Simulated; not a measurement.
# CsRb3C: a trial structure relaxed, part 2 of 3

Aim: relax a trial structure of CsRb3C and see where it ends.

DFT PBE, scalar-relativistic, plane waves, PAW. Earlier steps stand in the parts before.

## Step 5: Final relaxation

The end of the coarse run is made exact in the group found at a tolerance of 0.06 Å and reduced to its primitive cell.

Contents of input.yaml:

```yaml
crystal:
  lattice:
    - [6.6675152101, 0.0, 0.0]
    - [0.0, 6.6675152101, 0.0]
    - [0.0, 0.0, 6.6675152101]
  atoms:
    - { symbol: Cs, position: [0.5, 0.5, 0.5] }
    - { symbol: Rb, position: [0.5, 0.0, 0.0] }
    - { symbol: Rb, position: [0.0, 0.5, 0.0] }
    - { symbol: Rb, position: [0.0, 0.0, 0.5] }
    - { symbol: C, position: [0.0, 0.0, 0.0], spin: 2.01 }
basis:
  ecutwfc: 420
kpoints:
  mp_grid: { grid: [6, 6, 6] }
hamiltonian:
  xc: pbe
scf:
  occupations: { method: gaussian, width: 0.1 }
output:
  forces: true
  stress: true
  eigenvalues: true
  populations: true
magnetization:
  spin_polarized: true
relax:
  adjacent_minimum: "off"
  f_tol: 0.01
  max_steps: 80
  cell: { stress_tol: 0.05 }
```

Run with:

```bash
$ dft run input.yaml --threads 1 --pin off --max-ram 2048MiB --backend cpu --events-out ev --progress --plain --runs-dir out
```

Log:

```text
Warning: RAYON_NUM_THREADS=1 ignored (pool sized by the plan → 1); use --threads N
Engine: dft, x86_64-unknown-linux-gnu
Pseudopotentials: kind: paw
Pseudopotential: Cs, paw, valence charge 9, recommended cutoff 420 eV (normal), Cs.paw
Pseudopotential: Rb, paw, valence charge 9, recommended cutoff 420 eV (normal), Rb.paw
Pseudopotential: C, paw, valence charge 4, recommended cutoff 420 eV (normal), C.paw
Functional definition: PBE
  parameter kappa = 0.804
  parameter beta = 0.06672455060314922
  exchange = pbe_x(kappa = kappa, mu = beta*pi^2/3)
  correlation = pbe_c(beta = beta)
Crystal: 5 atoms, lattice volume = 296.409 Å³
Basis set: ecut = 420 eV, 5743 PW (Γ), exchange–correlation on 90×90×90 points (8 copies of the dense FFT grid, shifted against one another)
Bands: 27, of which v1, the nominal top of the filled ones, is band 20 counted from 1 (19 counted from 0)
Symmetry: 48 space group operations
Space group: Pm-3m (ITA 221), of the structure as read, at distance tolerance 6.7e-5 Å
Magnetic group: BNS 221.92 (UNI 1594), of the structure as read, at distance tolerance 6.7e-5 Å
k-points: 20 of 216
Non-local potential: Cs, projectors of the file, l = 0: 3, l = 1: 2, l = 2: 2, l = 3: 2
Non-local potential: Rb, projectors of the file, l = 0: 3, l = 1: 2, l = 2: 2
Non-local potential: C, projectors of the file, l = 0: 2, l = 1: 2, l = 2: 1
PAW form: soft (Blöchl's): semilocal exchange-correlation on the pseudo side does not see the compensation charge
PAW one-centre angular grid: Cs, 194 points (default); XC on 64 Gauss nodes
PAW one-centre angular grid: Rb, 110 points (default); XC on 64 Gauss nodes
PAW one-centre angular grid: C, 110 points (default); XC on 64 Gauss nodes
Initial density: superposition of atomic densities (chi_scale 0.1, normalization cell, long waves kept (reshape's long-wave potential 0.03 eV rms))
Starting moments: Σ|m| = 2.01 μB on 1 of 5 sites
Initial wavefunctions: pseudopotential atomic-orbital guess
Functional: x = pbe(κ = 0.804, μ = 0.2195149727645171), c = pbe(β = 0.06672455060314922)
iter 1 solved again at ethr=1.96e-3 eV; its pass at ethr=3.10e-3 eV (dr2=7.82e-1 eV) is discarded
SCF iter   1: F=—  HF=-15719.220706 eV  |F-HF|=—  |Δ(HF+E_count)|=         —  Δρ=4.90e-3 (↑4.90e-3 ↓4.44e-3)  dr2=7.65e-1  dr2_m=2.23e-2  M=1.743 μB ∫|m|=2.169 μB  β_m=0.30  ethr=1.96e-3  ⟨swp⟩=1.0  Hψ=6827  notcnv=0
preconditioner: auto → Kerker (q_TF=auto, 1.954 Å⁻¹)  [metal: Δε(μ)=0.008 eV  Ē_g=2.373 eV  σ=0.100 eV  W_gap=0.05  n_scr=32 (ndim 8)  ℏωp=5.3 eV  f_vac=0.000  D(μ)=3.53/eV (n_scr^D=18)]
spin=Collinear: Kerker preconditioning applied to the charge; magnetization (m = ρ↑ − ρ↓) channel mixes plain (no charge-response kernel on spin).
SCF iter   2: F=—  HF=-15719.183565 eV  |F-HF|=—  |Δ(HF+E_count)|=   3.71e-2  Δρ=4.14e-3 (↑4.14e-3 ↓2.36e-3)  dr2=3.18e-1  dr2_m=1.13e-2  M=1.807 μB ∫|m|=2.244 μB  β_m=0.30  ethr=1.91e-3  ⟨swp⟩=1.0  Hψ=1081  notcnv=0
SCF iter   3: F=—  HF=-15719.157421 eV  |F-HF|=—  |Δ(HF+E_count)|=   2.61e-2  Δρ=2.83e-3 (↑2.83e-3 ↓1.28e-3)  dr2=7.20e-2  dr2_m=5.49e-3  M=1.873 μB ∫|m|=2.337 μB  β_m=1.00  ethr=7.95e-4  ⟨swp⟩=1.4  Hψ=1138  notcnv=0
SCF iter   4: F=—  HF=-15719.158413 eV  |F-HF|=—  |Δ(HF+E_count)|=   9.93e-4  Δρ=8.67e-4 (↑8.67e-4 ↓8.18e-4)  dr2=6.26e-3  dr2_m=7.71e-4  M=1.869 μB ∫|m|=2.472 μB  β_m=1.00  ethr=1.80e-4  ⟨swp⟩=2.8  Hψ=1875  notcnv=0  defer=36
SCF iter   5: F=—  HF=-15719.163240 eV  |F-HF|=—  |Δ(HF+E_count)|=   4.83e-3  Δρ=5.49e-4 (↑5.49e-4 ↓5.33e-4)  dr2=3.10e-3  dr2_m=2.02e-4  M=1.849 μB ∫|m|=2.539 μB  β_m=1.00  ethr=1.57e-5  ⟨swp⟩=2.0  Hψ=1208  notcnv=0  defer=36
SCF iter   6: F=—  HF=-15719.165909 eV  |F-HF|=—  |Δ(HF+E_count)|=   2.67e-3  Δρ=3.16e-4 (↑3.16e-4 ↓1.50e-4)  dr2=2.11e-3  dr2_m=4.41e-5  M=1.825 μB ∫|m|=2.565 μB  β_m=0.30  ethr=7.76e-6  ⟨swp⟩=2.8  Hψ=1842  notcnv=0  defer=37
Mixer restart at iter 6: flushing history
spin-set hold released at iteration 6 (site moments contracting): the magnetisation degrees of freedom join the quasi-Newton model from the next iteration; the mixer history was flushed
SCF iter   7: F=—  HF=-15719.166766 eV  |F-HF|=—  |Δ(HF+E_count)|=   8.57e-4  Δρ=1.82e-4 (↑1.82e-4 ↓1.24e-4)  dr2=7.87e-4  dr2_m=3.03e-5  M=1.824 μB ∫|m|=2.575 μB  β_m=0.56  ethr=5.28e-6  ⟨swp⟩=1.1  Hψ=1049  notcnv=0  defer=37
SCF iter   8: F=—  HF=-15719.167794 eV  |F-HF|=—  |Δ(HF+E_count)|=   1.03e-3  Δρ=1.29e-4 (↑1.29e-4 ↓7.44e-5)  dr2=2.43e-4  dr2_m=1.81e-5  M=1.817 μB ∫|m|=2.595 μB  β_m=0.63  ethr=1.97e-6  ⟨swp⟩=2.0  Hψ=1190  notcnv=0  defer=37
SCF iter   9: F=—  HF=-15719.167902 eV  |F-HF|=—  |Δ(HF+E_count)|=   1.08e-4  Δρ=6.16e-5 (↑5.04e-5 ↓6.16e-5)  dr2=5.10e-5  dr2_m=5.76e-6  M=1.811 μB ∫|m|=2.609 μB  β_m=0.81  ethr=6.08e-7  ⟨swp⟩=1.9  Hψ=1138  notcnv=0  defer=37
SCF iter  10: F=—  HF=-15719.167912 eV  |F-HF|=—  |Δ(HF+E_count)|=   9.87e-6  Δρ=1.50e-5 (↑1.25e-5 ↓1.50e-5)  dr2=1.05e-5  dr2_m=3.28e-8  M=1.803 μB ∫|m|=2.625 μB  β_m=0.91  ethr=1.27e-7  ⟨swp⟩=3.0  Hψ=1739  notcnv=0  defer=40
SCF iter  11: F=—  HF=-15719.167913 eV  |F-HF|=—  |Δ(HF+E_count)|=   5.96e-7  Δρ=7.97e-6 (↑7.97e-6 ↓4.32e-6)  dr2=1.49e-6  dr2_m=3.27e-8  M=1.801 μB ∫|m|=2.626 μB  β_m=0.95  ethr=2.63e-8  ⟨swp⟩=2.0  Hψ=1180  notcnv=0  defer=40
iter 12 did not close the SCF: its close was put off until two iterations running show no level that it waits for move by more than its bar (scf_convergence_deferred on its scf_iter line)
SCF iter  12: F=-15719.167913 eV  HF=-15719.167913 eV  |F-HF|=3.99e-8  |Δ(HF+E_count)|=   1.11e-7  Δρ=1.79e-6 (↑1.79e-6 ↓1.01e-6)  dr2=4.47e-8  dr2_m=1.09e-9  M=1.801 μB ∫|m|=2.625 μB  β_m=0.98  ethr=2.50e-10  ⟨swp⟩=8.8  Hψ=5459  notcnv=0
iter 13 did not close the SCF: its close was put off until two iterations running show no level that it waits for move by more than its bar (scf_convergence_deferred on its scf_iter line)
SCF iter  13: F=-15719.167913 eV  HF=-15719.167913 eV  |F-HF|=3.95e-9  |Δ(HF+E_count)|=   5.21e-8  Δρ=5.88e-7 (↑5.88e-7 ↓4.75e-7)  dr2=6.93e-9  dr2_m=1.50e-10  M=1.801 μB ∫|m|=2.625 μB  β_m=0.99  ethr=1.12e-10  ⟨swp⟩=2.1  Hψ=3143  notcnv=0
SCF iter  14: F=-15719.167913 eV  HF=-15719.167913 eV  |F-HF|=2.49e-10  |Δ(HF+E_count)|=   9.05e-9  Δρ=1.60e-7 (↑1.60e-7 ↓1.38e-7)  dr2=4.78e-10  dr2_m=2.01e-11  M=1.801 μB ∫|m|=2.625 μB  ethr=1.73e-11  ⟨swp⟩=1.2  Hψ=2578  notcnv=0
SCF 1 converged in 14 iterations: F = -15719.167913 eV  dr2 = 4.78e-10
relax step   1: F+E_penalty+E_count = -15719.16791271 eV  Δ(F+E_penalty+E_count) = +0.000e0 eV  max|allowed force component| = 1.912e-29 eV/Å  Δτ_max = 0.0000 Å  P = +0.132 GPa  Ω = 296.409 Å³  (14 SCF iters, dr2 threshold 1.00e-7 eV, accepted)
Crystal: 5 atoms, lattice volume = 298.175 Å³
Initial density: handed on by an earlier stage of this run
Starting moments: Σ|m| = 2.01 μB on 1 of 5 sites; this step starts from the density that it was given
Initial wavefunctions: those handed on with the density
iter 1 solved again at ethr=7.90e-7 eV; its pass at ethr=3.10e-3 eV (dr2=3.16e-4 eV) is discarded
SCF iter   1: F=—  HF=-15719.169123 eV  |F-HF|=—  |Δ(HF+E_count)|=         —  Δρ=1.06e-4 (↑5.53e-5 ↓1.06e-4)  dr2=2.93e-4  dr2_m=3.68e-6  M=1.808 μB ∫|m|=2.633 μB  β_m=0.30  ethr=7.90e-7  ⟨swp⟩=2.0  Hψ=5605  notcnv=0
preconditioner: auto → Kerker (q_TF=auto, 1.952 Å⁻¹)  [metal: Δε(μ)=0.034 eV  Ē_g=2.226 eV  σ=0.100 eV  W_gap=0.19  n_scr=32 (ndim 8)  ℏωp=5.3 eV  f_vac=0.000  D(μ)=2.50/eV (n_scr^D=6)]
spin=Collinear: Kerker preconditioning applied to the charge; magnetization (m = ρ↑ − ρ↓) channel mixes plain (no charge-response kernel on spin).
SCF iter   2: F=—  HF=-15719.169098 eV  |F-HF|=—  |Δ(HF+E_count)|=   2.49e-5  Δρ=5.48e-5 (↑2.77e-5 ↓5.48e-5)  dr2=7.80e-5  dr2_m=2.74e-6  M=1.807 μB ∫|m|=2.632 μB  β_m=0.41  ethr=7.33e-7  ⟨swp⟩=1.5  Hψ=1126  notcnv=0
SCF iter   3: F=—  HF=-15719.169094 eV  |F-HF|=—  |Δ(HF+E_count)|=   3.52e-6  Δρ=3.27e-5 (↑3.27e-5 ↓2.16e-5)  dr2=2.31e-5  dr2_m=1.11e-6  M=1.807 μB ∫|m|=2.631 μB  β_m=0.58  ethr=1.95e-7  ⟨swp⟩=1.5  Hψ=1148  notcnv=0
SCF iter   4: F=—  HF=-15719.169030 eV  |F-HF|=—  |Δ(HF+E_count)|=   6.44e-5  Δρ=9.32e-6 (↑7.39e-6 ↓9.32e-6)  dr2=2.73e-6  dr2_m=8.66e-8  M=1.808 μB ∫|m|=2.631 μB  β_m=0.85  ethr=5.76e-8  ⟨swp⟩=2.0  Hψ=1243  notcnv=0
SCF iter   5: F=—  HF=-15719.169030 eV  |F-HF|=—  |Δ(HF+E_count)|=   1.66e-7  Δρ=4.07e-6 (↑4.07e-6 ↓3.91e-6)  dr2=2.66e-7  dr2_m=2.74e-8  M=1.808 μB ∫|m|=2.630 μB  β_m=0.93  ethr=6.82e-9  ⟨swp⟩=2.0  Hψ=1240  notcnv=0
SCF iter   6: F=-15719.169030 eV  HF=-15719.169030 eV  |F-HF|=1.21e-8  |Δ(HF+E_count)|=   3.76e-8  Δρ=1.18e-6 (↑1.16e-6 ↓1.18e-6)  dr2=4.21e-8  dr2_m=9.22e-10  M=1.808 μB ∫|m|=2.629 μB  ethr=1.09e-10  ⟨swp⟩=4.0  Hψ=4723  notcnv=0
SCF 2 converged in 6 iterations: F = -15719.169030 eV  dr2 = 4.21e-8
relax step   2: F+E_penalty+E_count = -15719.16902979 eV  Δ(F+E_penalty+E_count) = -1.117e-3 eV  max|allowed force component| = 3.499e-29 eV/Å  Δτ_max = 0.0000 Å  P = +0.101 GPa  Ω = 298.175 Å³  energy of the carried Pulay correction = -1.688e-4 eV  (6 SCF iters, dr2 threshold 4.37e-8 eV, accepted)
Crystal: 5 atoms, lattice volume = 304.094 Å³
Basis set: ecut = 420 eV, 6031 PW (Γ), exchange–correlation on 90×90×90 points (8 copies of the dense FFT grid, shifted against one another)
iter 1 solved again at ethr=7.19e-6 eV; its pass at ethr=3.10e-3 eV (dr2=2.88e-3 eV) is discarded
SCF iter   1: F=—  HF=-15719.170774 eV  |F-HF|=—  |Δ(HF+E_count)|=         —  Δρ=3.29e-4 (↑1.79e-4 ↓3.29e-4)  dr2=2.94e-3  dr2_m=3.58e-5  M=1.827 μB ∫|m|=2.655 μB  β_m=0.30  ethr=7.19e-6  ⟨swp⟩=2.0  Hψ=6212  notcnv=0
preconditioner: auto → Kerker (q_TF=auto, 1.946 Å⁻¹)  [metal: Δε(μ)=0.032 eV  Ē_g=2.209 eV  σ=0.100 eV  W_gap=0.18  n_scr=32 (ndim 8)  ℏωp=5.2 eV  f_vac=0.000  D(μ)=2.30/eV (n_scr^D=6)]
spin=Collinear: Kerker preconditioning applied to the charge; magnetization (m = ρ↑ − ρ↓) channel mixes plain (no charge-response kernel on spin).
SCF iter   2: F=—  HF=-15719.170512 eV  |F-HF|=—  |Δ(HF+E_count)|=   2.62e-4  Δρ=1.77e-4 (↑8.52e-5 ↓1.77e-4)  dr2=8.35e-4  dr2_m=2.75e-5  M=1.825 μB ∫|m|=2.652 μB  β_m=0.42  ethr=7.19e-6  ⟨swp⟩=1.5  Hψ=1120  notcnv=0
SCF iter   3: F=—  HF=-15719.170472 eV  |F-HF|=—  |Δ(HF+E_count)|=   4.02e-5  Δρ=1.13e-4 (↑1.13e-4 ↓6.42e-5)  dr2=2.28e-4  dr2_m=1.20e-5  M=1.826 μB ∫|m|=2.650 μB  β_m=0.55  ethr=2.09e-6  ⟨swp⟩=1.5  Hψ=1152  notcnv=0
SCF iter   4: F=—  HF=-15719.170437 eV  |F-HF|=—  |Δ(HF+E_count)|=   3.50e-5  Δρ=4.13e-5 (↑4.13e-5 ↓2.05e-5)  dr2=4.73e-5  dr2_m=1.40e-6  M=1.828 μB ∫|m|=2.648 μB  β_m=0.85  ethr=5.70e-7  ⟨swp⟩=2.0  Hψ=1258  notcnv=0
SCF iter   5: F=—  HF=-15719.170436 eV  |F-HF|=—  |Δ(HF+E_count)|=   1.32e-6  Δρ=2.39e-5 (↑1.50e-5 ↓2.39e-5)  dr2=1.09e-5  dr2_m=1.41e-7  M=1.828 μB ∫|m|=2.645 μB  β_m=0.93  ethr=1.18e-7  ⟨swp⟩=2.0  Hψ=1218  notcnv=0
SCF iter   6: F=—  HF=-15719.170372 eV  |F-HF|=—  |Δ(HF+E_count)|=   6.39e-5  Δρ=5.20e-6 (↑5.20e-6 ↓4.02e-6)  dr2=8.31e-7  dr2_m=7.93e-9  M=1.828 μB ∫|m|=2.644 μB  β_m=0.96  ethr=2.73e-8  ⟨swp⟩=2.0  Hψ=1227  notcnv=0
SCF iter   7: F=—  HF=-15719.170372 eV  |F-HF|=—  |Δ(HF+E_count)|=   9.03e-8  Δρ=9.72e-7 (↑9.72e-7 ↓8.90e-7)  dr2=2.65e-8  dr2_m=3.85e-10  M=1.829 μB ∫|m|=2.644 μB  β_m=0.98  ethr=2.08e-9  ⟨swp⟩=2.0  Hψ=1333  notcnv=0
SCF iter   8: F=-15719.170372 eV  HF=-15719.170372 eV  |F-HF|=1.33e-9  |Δ(HF+E_count)|=   1.02e-8  Δρ=3.87e-7 (↑3.05e-7 ↓3.87e-7)  dr2=3.23e-9  dr2_m=1.03e-10  M=1.829 μB ∫|m|=2.643 μB  ethr=6.41e-11  ⟨swp⟩=6.0  Hψ=4558  notcnv=0
SCF 3 converged in 8 iterations: F = -15719.170372 eV  dr2 = 3.23e-9
relax step   3: F+E_penalty+E_count = -15719.17037167 eV  Δ(F+E_penalty+E_count) = -1.342e-3 eV  max|allowed force component| = 1.173e-29 eV/Å  Δτ_max = 0.0000 Å  P = +0.003 GPa  Ω = 304.094 Å³  energy of the carried Pulay correction = -7.275e-4 eV  (8 SCF iters, dr2 threshold 2.56e-8 eV, accepted)
Initial wavefunctions: pseudopotential atomic-orbital guess (no wavefunctions were taken with the density)
iter 1 solved again at ethr=9.65e-7 eV; its pass at ethr=3.10e-3 eV (dr2=3.86e-4 eV) is discarded
SCF iter   1: F=—  HF=-15719.171240 eV  |F-HF|=—  |Δ(HF+E_count)|=         —  Δρ=2.05e-5 (↑2.05e-5 ↓4.26e-6)  dr2=6.11e-7  dr2_m=2.17e-7  M=1.829 μB ∫|m|=2.643 μB  β_m=0.30  ethr=9.65e-7  ⟨swp⟩=3.6  Hψ=8878  notcnv=0
eigensolver tolerance schedule: the retry pair's looser diagonalisation over-reported the residual by 631.08 of it (diagonalisation noise at 0.24 of the residual, at the tolerance the schedule requests for it); recorded, not acted on — ethr = c·dr2/N_el stays at c = 1.0e-1
preconditioner: auto → Kerker (q_TF=auto, 1.946 Å⁻¹)  [metal: Δε(μ)=0.039 eV  Ē_g=2.226 eV  σ=0.100 eV  W_gap=0.21  n_scr=32 (ndim 8)  ℏωp=5.2 eV  f_vac=0.000  D(μ)=2.33/eV (n_scr^D=6)]
spin=Collinear: Kerker preconditioning applied to the charge; magnetization (m = ρ↑ − ρ↓) channel mixes plain (no charge-response kernel on spin).
SCF iter   2: F=—  HF=-15719.171185 eV  |F-HF|=—  |Δ(HF+E_count)|=   5.48e-5  Δρ=1.40e-5 (↑1.40e-5 ↓2.26e-6)  dr2=1.19e-7  dr2_m=1.04e-7  M=1.829 μB ∫|m|=2.643 μB  β_m=0.48  ethr=1.53e-9  ⟨swp⟩=2.7  Hψ=2129  notcnv=0
SCF iter   3: F=—  HF=-15719.171187 eV  |F-HF|=—  |Δ(HF+E_count)|=   2.02e-6  Δρ=4.96e-6 (↑4.96e-6 ↓9.52e-7)  dr2=1.45e-8  dr2_m=1.21e-8  M=1.829 μB ∫|m|=2.643 μB  β_m=0.60  ethr=2.98e-10  ⟨swp⟩=2.1  Hψ=1491  notcnv=0
SCF iter   4: F=—  HF=-15719.171187 eV  |F-HF|=—  |Δ(HF+E_count)|=   2.84e-7  Δρ=2.81e-7 (↑2.81e-7 ↓2.26e-7)  dr2=6.10e-10  dr2_m=5.61e-11  M=1.829 μB ∫|m|=2.643 μB  β_m=0.75  ethr=3.63e-11  ⟨swp⟩=2.1  Hψ=1574  notcnv=0
SCF iter   5: F=—  HF=-15719.171187 eV  |F-HF|=—  |Δ(HF+E_count)|=   3.86e-8  Δρ=7.87e-8 (↑7.87e-8 ↓7.76e-8)  dr2=2.41e-10  dr2_m=2.00e-12  M=1.829 μB ∫|m|=2.643 μB  β_m=0.87  ethr=1.53e-12  ⟨swp⟩=2.2  Hψ=1785  notcnv=0
SCF iter   6: F=-15719.171187 eV  HF=-15719.171187 eV  |F-HF|=2.18e-11  |Δ(HF+E_count)|=  1.60e-10  Δρ=4.41e-8 (↑4.41e-8 ↓2.57e-8)  dr2=1.58e-11  dr2_m=2.02e-12  M=1.829 μB ∫|m|=2.643 μB  ethr=1.00e-12  ⟨swp⟩=3.4  Hψ=4202  notcnv=0
SCF 4 converged in 6 iterations: F = -15719.171187 eV  dr2 = 1.58e-11
relax step   4: F+E_penalty+E_count = -15719.17118711 eV  Δ(F+E_penalty+E_count) = -8.154e-4 eV  max|allowed force component| = 1.008e-29 eV/Å  Δτ_max = 0.0000 Å  P = +0.007 GPa  Ω = 304.094 Å³  stress off target by 6.71e-3 GPa  SCF on the basis re-selected at this cell (its energy is not comparable with the rows above)  (6 SCF iters)
basis re-selected at this cell: Δ(F+E_penalty+E_count) = -8.154e-4 eV, ΔP = +0.004 GPa vs the last step (what re-selecting the basis moved, of the pressure what is left beyond the Pulay correction that the steps carried, after the strain that the cell walked since its last selection, with what the two solves' SCF thresholds leave and, on support functions, any second-order correction that the steps lacked; it is no measure of the basis error at this ecutwfc). This SCF's stress stands 6.71e-3 GPa from its target on what of the cell is left free (relax.cell.stress_tol is 5.00e-2 GPa) and its largest allowed force component is 1.01e-29 eV/Å (relax.f_tol is 1.00e-2 eV/Å): within both
SCF converged after 6 iterations
Magnetization: 1.8285 μB (20.9143 up, 19.0857 down)
Absolute magnetization: 2.6410 μB (∫|ρ↑−ρ↓|, with the PAW one-centre terms)
Spin contamination: 0.4684 ħ² per cell (⟨S²⟩ above its minimum at these occupations)
Per-site moments (μB) at R_I (Å): [(-0.025007574591829135, 1.9614549830416816), (0.005844465415165587, 1.3869581195009177), (0.005844465415165537, 1.3869581195009177), (0.005844465415165228, 1.3869581195009177), (1.8756260838525127, 1.3869581195009177)]
Free energy (F): -15719.171187 eV
Harris-Foulkes:  -15719.171187 eV  (|F-HF|=2.18e-11)
Internal energy: -15719.159533 eV  (E = F + TS)
E sigma→0 (E₀):  -15719.165360 eV
Entropy (-TS):   -0.011654 eV (-2.331 meV/atom)
Fermi energy:    3.234681 eV
--- Per-component energies (eV) ---
  E_band       = -400.301466
  E_kinetic    = 794.109780
  E_local      = -2436.721091  (includes V_loc(G=0)·N_el)
  E_nonlocal   = 578.933906
  E_hartree    = 694.331349
  E_xc         = -608.081761
  E_vxc        = -588.559873  (∫ρ·V_xc dr)
  E_paw        = -13018.658687  (= ΣΔE_a)
  E_vpaw       = -136.726823  (= ΣTr[D̂ρ^β])
  E_aug_tail   = -0.000001  (compensation charges beyond the density's cutoff)
  E_ewald      = -1723.073029
  E_smearing   = -0.011654  (= −TS)
  E_closure    = 0.000000  (closes the sum)
  Σ components = -15719.171187   (vs F -15719.171187, Δ=0.00e0)
--- Forces (eV/Å), atoms counted from 1 ---
  atom   1  Cs     0.00000000    -0.00000000     0.00000000
  atom   2  Rb    -0.00000000    -0.00000000     0.00000000
  atom   3  Rb    -0.00000000     0.00000000    -0.00000000
  atom   4  Rb     0.00000000     0.00000000     0.00000000
  atom   5  C     -0.00000000     0.00000000    -0.00000000
  max |Σ_I F_I| component: 2.82e-29 eV/Å
--- Stress (GPa, compression-positive) ---
        0.006708       0.000000       0.000000
        0.000000       0.006708       0.000000
        0.000000       0.000000       0.006708
  P = ⅓ Tr σ = 0.0067 GPa (0.067 kbar)
--- Band table (eV; the first three rows and the last of 40) ---
  k-point 0 ↑: bands = ["-25.1576", "-25.1484", "-25.1484", "-20.6933", "-9.3451", "-9.3451", "-9.3451", "-9.3023", "-9.3023", "-9.3023", "-9.1264", "-9.1264", "-9.1264", "-7.5193", "-7.5193", "-7.5193", "-6.1042", "1.6758", "2.1313", "2.1313", "2.1313", "3.6260", "3.6260", "4.8687", "4.8687", "4.8687", "5.9864"]
  k-point 1 ↑: bands = ["-25.1571", "-25.1489", "-25.1484", "-20.6933", "-9.3412", "-9.3412", "-9.3411", "-9.3038", "-9.3038", "-9.3029", "-9.1384", "-9.1285", "-9.1285", "-7.5234", "-7.5201", "-7.5201", "-6.0797", "1.6820", "2.1197", "2.1197", "2.1473", "3.6447", "3.7232", "4.9259", "4.9259", "4.9346", "5.6406"]
  k-point 2 ↑: bands = ["-25.1557", "-25.1503", "-25.1484", "-20.6933", "-9.3316", "-9.3314", "-9.3314", "-9.3086", "-9.3086", "-9.3041", "-9.1636", "-9.1327", "-9.1327", "-7.5315", "-7.5219", "-7.5219", "-6.0305", "1.5805", "2.0969", "2.0969", "2.4172", "3.4673", "3.9606", "5.0808", "5.0808", "5.1082", "5.4608"]
  k-point 19 ↓: bands = ["-25.1467", "-25.1467", "-25.1467", "-20.7068", "-9.3853", "-9.3853", "-9.3853", "-9.2738", "-9.2738", "-9.2738", "-9.2619", "-9.0688", "-9.0688", "-7.5306", "-7.5306", "-7.5306", "-3.4249", "2.8039", "2.8039", "2.8039", "3.6337", "4.2237", "4.2237", "4.2237", "4.7310", "4.7310", "4.7310"]
--- Relaxed structure (3 steps of the walk, 3 accepted, 1 SCFs on fresh bases) ---
  F+E_penalty+E_count = -15719.17118711 eV   max|allowed force component| = 1.008e-29 eV/Å   (the final SCF, on the basis selected at the relaxed cell)
  cell:  # Å, volume = 304.0942 Å³
    - [6.724645427883238, -4.794763090714056e-34, 6.419766481290786e-35]
    - [-4.794763090714056e-34, 6.724645427883238, 0.0]
    - [6.419766481290786e-35, 0.0, 6.724645427883238]
  atoms:
    - { symbol: Cs, position: [0.49999999999999994, 0.49999999999999994, 0.49999999999999994] }
    - { symbol: Rb, position: [0.49999999999999994, 8.199204974051031e-37, -6.393875446319723e-38] }
    - { symbol: Rb, position: [-1.1508975807964184e-36, 0.49999999999999994, -8.274427048178453e-38] }
    - { symbol: Rb, position: [-1.3013417088050022e-36, -2.8960494655313936e-37, 0.49999999999999994] }
    - { symbol: C, position: [1.0305422787958703e-36, -1.767718505291851e-37, -2.632772242602235e-38] }
--- Löwdin populations: 5 sites ---
  site symbol       q [e]    m [muB]
     0     Cs      8.8548     0.0695
     1     Rb      8.6597    -0.1827
     2     Rb      8.6597    -0.1827
     3     Rb      8.6597    -0.1827
     4      C      4.9241     2.2928
  spilling = 0.006048 (of n_electrons = 40.000000)
```

It took 67 s on 1 thread of Intel Xeon Platinum 8488C (Sapphire Rapids), shared host; peak memory 0.78 GiB.

The steps of the relaxation:

```
step  E - E(step 1) (eV/cell)  largest force component (eV/Å)  pressure (GPa)  volume (Å³)
   1                   0.0000                          0.0000            0.13       296.41
   2                  -0.0011                          0.0000            0.10       298.17
   3                  -0.0025                          0.0000            0.00       304.09
   4                  -0.0033                          0.0000            0.01       304.09
```

Step 1 is the start. Step 4 repeats the geometry before it on a plane-wave basis chosen anew for that cell, so its energy need not be comparable with the rows above.

|  | before | after | change |
| --- | --- | --- | --- |
| a (Å) | 6.668 | 6.725 | +0.9 % |
| b (Å) | 6.668 | 6.725 | +0.9 % |
| c (Å) | 6.668 | 6.725 | +0.9 % |
| volume (Å³/atom) | 59.28 | 60.82 | +2.6 % |
| shortest distance (Å) | 3.334 | 3.362 | +0.9 % |
| space group (0.01 Å) | Pm-3m | Pm-3m | same |

The run keeps the 48 symmetry operations of the start, so it could not have lowered the symmetry.

By site:

| atom | moment in the atom's sphere (μB) | Löwdin electrons |
| --- | --- | --- |
| Cs1 | -0.03 | 8.85 |
| Rb2 | 0.01 | 8.66 |
| Rb3 | 0.01 | 8.66 |
| Rb4 | 0.01 | 8.66 |
| C5 | 1.88 | 4.92 |

The Löwdin counts miss 0.24 of the 40 electrons, which the atomic orbitals do not span, so they are no charges.

[end of part 2 of 3]
